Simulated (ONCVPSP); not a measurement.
# An ONCV potential for hydrogen, from input to tests

Do these settings give a usable potential? It is generated, then checked for transferability, scattering, ghosts and hardness.

Method: ONCVPSP 4.0.1, PBEsol, scalar-relativistic.

**1. Settings**

The settings as typed:

```json
{
  "element": "hydrogen (H, Z = 1)",
  "type": "optimised norm-conserving Vanderbilt (ONCV)",
  "frozen core": "none",
  "valence charge": "1",
  "reference configuration": "1s1",
  "partial waves": "1s: rc 1.15 bohr, ncon 5, nbas 9, qcut 5 1/bohr, 2 projectors, debl 3.9 Ha; p scattering state at 0.08 Ha: rc 1.00 bohr, ncon 4, nbas 8, qcut 8.7 1/bohr, 2 projectors, debl 3.8 Ha",
  "local potential": "polynomial inside 0.65 bohr (lpopt 5, dvloc0 0 Ha)",
  "core correction": "not asked for"
}
```

The nodes and maxima of the atom's own shells, from an earlier all-electron run, set the scale for the radii.

All-electron outer shells of the reference configuration (PBEsol, scalar-relativistic, ld1.x):

```
shell  level (eV)  outermost node (bohr)  outermost maximum (bohr)
   1s       -6.33                      –                      1.05
```

**2. Generation**

Contents of H.dat:

```
# ATOM AND REFERENCE CONFIGURATION
# atsym  z   nc   nv     iexc    psfile
  H 1.00    0    1  -116133      upf
#
#   n    l    f
    1    0    1.00
#
# PSEUDOPOTENTIAL AND OPTIMIZATION
# lmax
    1
#
#   l,   rc,      ep,       ncon, nbas, qcut
    0    1.15    0.00    5    9    5.00
    1    1.00    0.08    4    8    8.70
#
# LOCAL POTENTIAL
# lloc, lpopt,  rc(5),   dvloc0
    4    5    0.65    0.00
#
# VANDERBILT-KLEINMAN-BYLANDER PROJECTORs
# l, nproj, debl
    0    2    3.90
    1    2    3.80
#
# MODEL CORE CHARGE
# icmod, fcfact, rcfact
    0    0.00    0.00
#
# LOG DERIVATIVE ANALYSIS
# epsh1, epsh2, depsh
   -2.00    5.00    0.02
#
# OUTPUT GRID
# rlmax, drl
    6.00    0.01
#
# TEST CONFIGURATIONS
# ncnf
    1
# nvcnf
#   n    l    f
    1
    1    0    0.50
#
```

Started as:

```bash
$ oncvpsp.x < H.dat > H.out
```

Output in H.out (without the consistency checks and plot data):

```text
ONCVPSP  (Optimized Norm-Conservinng Vanderbilt PSeudopotential)
scalar-relativistic version 4.0.1

#   n    l    f        energy (Ha)
    1    0    1.00    -2.3269623E-01

Reference configufation results
  iterations    20
  all-electron total energy (Ha)   -4.49898245D-01

Begin loop to  construct optimized pseudo wave functions
and semi-local pseudopoentials for all angular momenta

   Wellstate for l =  0  n =  3
     eigenvalue =   3.6673
     asymptotic potential =   4.1673
     half-point radius =  2.4149

Calculating optimized projector #   1

 for l=   0

    Fraction of norm inside rc  0.360946
    Optimizing pswf for qcut=   4.99 a_B^-1,  ecut=  12.43 Ha
    Residual kinetic energy error=  2.02D-03 Ha

    Energy error per electron        Cutoff
         Ha          eV             Ha
         0.01000     0.27211        7.44
         0.00100     0.02721       15.37
         0.00010     0.00272      130.49
         0.00001     0.00027      166.89

Calculating optimized projector #   2

 for l=   0

    Fraction of norm inside rc  0.104986
    Optimizing pswf for qcut=   4.99 a_B^-1,  ecut=  12.43 Ha
    Residual kinetic energy error=  7.89D-03 Ha

    Energy error per electron        Cutoff
         Ha          eV             Ha
         0.01000     0.27211       11.69
         0.00100     0.02721       21.47
         0.00010     0.00272       53.61
         0.00001     0.00027      159.78

   Wellstate for l =  1  n =  2
     eigenvalue =   0.0800
     asymptotic potential =   0.5800
     half-point radius = 11.7669

   Wellstate for l =  1  n =  4
     eigenvalue =   3.8800
     asymptotic potential =   4.3800
     half-point radius =  2.8833

Calculating optimized projector #   1

 for l=   1

    Fraction of norm inside rc  0.002863
    Optimizing pswf for qcut=   8.69 a_B^-1,  ecut=  37.74 Ha
    Residual kinetic energy error=  2.26D-08 Ha

    Energy error per electron        Cutoff
         Ha          eV             Ha
         0.01000     0.27211        0.47
         0.00100     0.02721        1.65
         0.00010     0.00272        4.57
         0.00001     0.00027       11.33

Calculating optimized projector #   2

 for l=   1

    Fraction of norm inside rc  0.091593
    Optimizing pswf for qcut=   8.69 a_B^-1,  ecut=  37.74 Ha
    Residual kinetic energy error=  5.86D-06 Ha

    Energy error per electron        Cutoff
         Ha          eV             Ha
         0.01000     0.27211        8.01
         0.00100     0.02721       14.47
         0.00010     0.00272       25.27
         0.00001     0.00027       35.34

Construct Vanderbilt / Kleinmman-Bylander projectors

B matrix Hermiticity error, ll=   0
   1   2   -7.0780E-05

  Orthonormal projector coefficients -2.9928E+00 -1.1076E+00

B matrix Hermiticity error, ll=   1
   1   2   -8.4861E-06

  Orthonormal projector coefficients -7.6908E-01 -1.6651E-01

Pseudoatom total energy   -0.449459

Diagnostic tests using Vanderbilt-Kleinman-Bylander pseudopotentials
  1 or more projectors used as specified by nproj input data

   l    rcore       rmatch      e in        delta e   norm test  slope test

   0   1.1507464   1.1856856  -0.2326962  -0.0000019   1.0000087   1.0000261
   0   1.1507464   1.1856856   3.6673038   0.0000338   1.0000766   1.0000766

   1   1.0028271   1.0332751   0.0800000  -0.0000227   1.0000421   1.0000421
   1   1.0028271   1.0332751   3.8800000  -0.0000318   1.0001289   1.0001289

 Testing for bound ghosts
   n   l    E NL Schr. Eq   E Basis Diag.   E Cutoff

   1   0       -0.232698       -0.181600    262.11

 Testing for highly-localized positive-energy ghosts
       l    <radius>/rc     E Basis Diag.   E Cutoff

Test configuration 0

   n   l     f        eae           eps        diff
   1   0  1.0000   -0.23269623   -0.23269808   -1.86D-06

    Total energies and differences
      AE_ref= -4.49898245D-01  AE_tst= -4.49898245D-01  dif=  0.00D+00
      PS_ref= -4.49458712D-01  PS_tst= -4.49458712D-01  dif=  4.44D-16
      PSP excitation error= -4.44D-16

Test configuration 1

   n   l     f        eae           eps        diff
   1   0  0.5000   -0.45654404   -0.45618225    3.62D-04

    Total energies and differences
      AE_ref= -4.49898245D-01  AE_tst= -2.78739186D-01  dif=  1.71D-01
      PS_ref= -4.49458712D-01  PS_tst= -2.78369572D-01  dif=  1.71D-01
      PSP excitation error=  6.99D-05
```

It took 1.8 s on 1 thread of Intel Xeon Platinum 8559C, shared host.

Partial waves on a coarse radial grid (AE all-electron, PS pseudo):

```tsv
r (bohr)	1s AE	1s PS
0.057	0.1012	0.0789
0.115	0.1926	0.1587
0.172	0.2721	0.2356
0.230	0.3432	0.3100
0.288	0.4054	0.3786
0.345	0.4587	0.4393
0.402	0.5049	0.4937
0.460	0.5453	0.5431
0.518	0.5797	0.5865
0.575	0.6082	0.6221
0.632	0.6320	0.6496
0.690	0.6517	0.6690
0.747	0.6673	0.6809
0.805	0.6796	0.6881
0.862	0.6886	0.6927
0.920	0.6948	0.6963
0.977	0.6984	0.6988
1.035	0.6999	0.6999
1.092	0.6992	0.6992
1.150	0.6968	0.6968
1.208	0.6928	0.6928
1.265	0.6874	0.6874
1.322	0.6808	0.6808
1.380	0.6730	0.6730
1.438	0.6642	0.6642
1.495	0.6548	0.6548
```

**3. The configuration tests of the same run**

Energies count from the reference configuration 1s1; the error is all-electron less pseudo.

```csv
valence configuration,charge,ΔE all-electron (eV),error AE − PS (meV)
1s0.5,+0.5,4.657,+1.9
```

**4. Does it scatter like the atom?**

Taken from the files of the generation run. The phase is arctan(r·R′/R) of the radial function R, unwrapped, with energies in Ha. A pole is an energy at which the radial function vanishes at the test radius. The pseudo phase is shifted by a multiple of π to meet the all-electron one at the reference energy. Levels narrower than the energy grid can be missing from the poles. The last column is the largest difference on the grid between −0.5 and +0.5 Ha.

```tsv
channel	radius (bohr)	reference (Ha)	poles AE	poles PS	window around the reference with phases within 0.05 rad (Ha)	largest difference near zero (rad)
s	1.16	-0.23	1.72	1.72	the whole range	0.000
p	1.01	0.08	none	none	the whole range	0.000
```

Phases (rad) along the scan:

```tsv
E (Ha)	s AE	s PS	p AE	p PS
-1.98	0.679	0.679	0.956	0.956
-1.62	0.486	0.486	0.907	0.907
-1.26	0.206	0.206	0.849	0.849
-0.90	-0.165	-0.165	0.778	0.778
-0.54	-0.556	-0.556	0.693	0.693
-0.18	-0.876	-0.876	0.587	0.587
0.18	-1.105	-1.105	0.458	0.458
0.54	-1.266	-1.266	0.300	0.300
0.90	-1.384	-1.384	0.116	0.116
1.26	-1.476	-1.476	-0.090	-0.090
1.62	-1.552	-1.552	-0.302	-0.302
1.98	-1.620	-1.620	-0.503	-0.503
2.34	-1.685	-1.686	-0.679	-0.679
2.70	-1.752	-1.752	-0.828	-0.828
3.06	-1.826	-1.826	-0.950	-0.950
3.42	-1.913	-1.913	-1.050	-1.050
3.78	-2.025	-2.025	-1.132	-1.132
4.14	-2.178	-2.178	-1.200	-1.200
4.50	-2.404	-2.404	-1.257	-1.257
4.86	-2.739	-2.740	-1.305	-1.305
```

**5. Plane-wave cutoff and ghosts**

From the same output: the cutoffs (Ha) at which the residual kinetic energy of the hardest occupied pseudo-wave falls to 1 and 0.1 mHa per electron are 15 Ha and 130 Ha.

The program's own ghost test: no bound ghost flagged; no localised positive-energy state flagged.

Cutoff (Ha) at which the first wave of each channel reaches a given error (Ha per electron):

```tsv
error	s	p
1.0e-02	7.4	0.5
3.2e-03	10.9	0.9
1.0e-03	15.4	1.6
3.2e-04	44.5	2.8
1.0e-04	130.5	4.6
3.2e-05	153.1	7.5
1.0e-05	166.9	11.3
```

**6. Results**

```
                                                quantity                value
  cutoffs for 1 and 0.1 mHa per electron, occupied waves     15 Ha and 130 Ha
                                            bound ghosts           none found
                                          GHOST(+) flags   none at low energy
                            largest test error (AE − PS)  +1.9 meV, for 1s0.5
largest phase difference near zero energy, channels read            0.000 rad
```

By total energies transferability is very good: the largest error is 1.9 meV on 4.7 eV, for 1s0.5. The tighter tolerance needs 130 Ha, and converged work needs a cutoff nearer that. No bound ghost shows below the valence levels. Near zero energy the phases of the channels with partial waves agree within 0.001 rad.
